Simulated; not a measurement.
Consider the interaction energy of a dimer with the counterpoise correction of CH3ClSi, SMILES C[Si]Cl (unnamed code through its Python package).

Script `ch3clsi.py`:
```python
# -*- coding: utf-8 -*-
"""Interaction energy of two CH3ClSi molecules, with the counterpoise correction."""

import dft as az

FIRST = [
    ("C", (-0.4053, 0.3527, -0.1702)),
    ("Si", (0.2712, -0.6247, 1.1695)),
    ("Cl", (1.8945, -1.6006, 0.4397)),
    ("H", (0.3348, 1.1508, -0.5547)),
    ("H", (-1.3385, 0.9296, 0.1479)),
    ("H", (-0.7566, -0.2076, -1.0322)),
]
SECOND = [
    ("C", (-4.4014, 0.2615, -0.0324)),
    ("Si", (-3.5251, -0.7775, 1.134)),
    ("Cl", (-3.0332, 0.3866, 2.7224)),
    ("H", (-5.3825, 0.6868, 0.4024)),
    ("H", (-4.7068, -0.3112, -0.9724)),
    ("H", (-3.8362, 1.0962, -0.4378)),
]

def energy(atoms, ghosts=()):
    molecule = az.Crystal.molecule()
    for symbol, xyz in atoms:
        molecule = molecule.atom(symbol, xyz)
    calc = (
        molecule.calculation()
        .basis(gaussian="cc-pVDZ")
        .functional("b3lyp")
    )
    deck = calc.input()
    if ghosts:
        deck = deck.set(az.key.basis.gaussian.ghost_atoms, [{"symbol": s, "position_ang": list(xyz)} for s, xyz in ghosts])
    return az.Session.from_dict(deck).plan().execute().report["free_energy_ev"]


def main():
    # ghost atoms carry the functions of the partner
    both = energy(FIRST + SECOND)
    alone = energy(FIRST) + energy(SECOND)
    ghosted = energy(FIRST, SECOND) + energy(SECOND, FIRST)
    print(f"dimer {both:.6f} eV")
    print(f"interaction, uncorrected   {(both - alone):8.3f} eV")
    print(f"interaction, counterpoise  {(both - ghosted):8.3f} eV")
    print(f"basis-set superposition    {(alone - ghosted):8.3f} eV")


if __name__ == "__main__":
    main()
```

How large is the interaction at this pose, and how much of it is basis-set superposition?

Uncorrected it is 0.099 eV, with the counterpoise correction 0.136 eV; the difference, 0.04 eV, is the superposition error. In this basis both values are repulsive.

The run itself:

```console
$ python ch3clsi.py
dimer -42974.085282 eV
interaction, uncorrected      0.099 eV
interaction, counterpoise     0.136 eV
basis-set superposition       0.037 eV
```

Reading the output:
- Total energies depend on the basis set; only differences at equal settings carry meaning.
- The dimer is a generated trial pose of unrelaxed monomers, not a minimum, so the figure is no binding energy, and the basis set is small.
- b3lyp holds the VWN-RPA fit, as in Gaussian; the form of ORCA and Turbomole is b3lyp5.
- This level lacks the dispersion part of the attraction (electrostatics and induction are there), which can decide the sign where the interaction is weak.
- Hardware and time: 20 s on 1 thread of Arm Neoverse V1, with other jobs on the host, peak memory 0.38 GiB.

(A comment or docstring line of the script was reworded after the run, the code is as it ran; lines on the test bed's own set-up are left out of the output.)
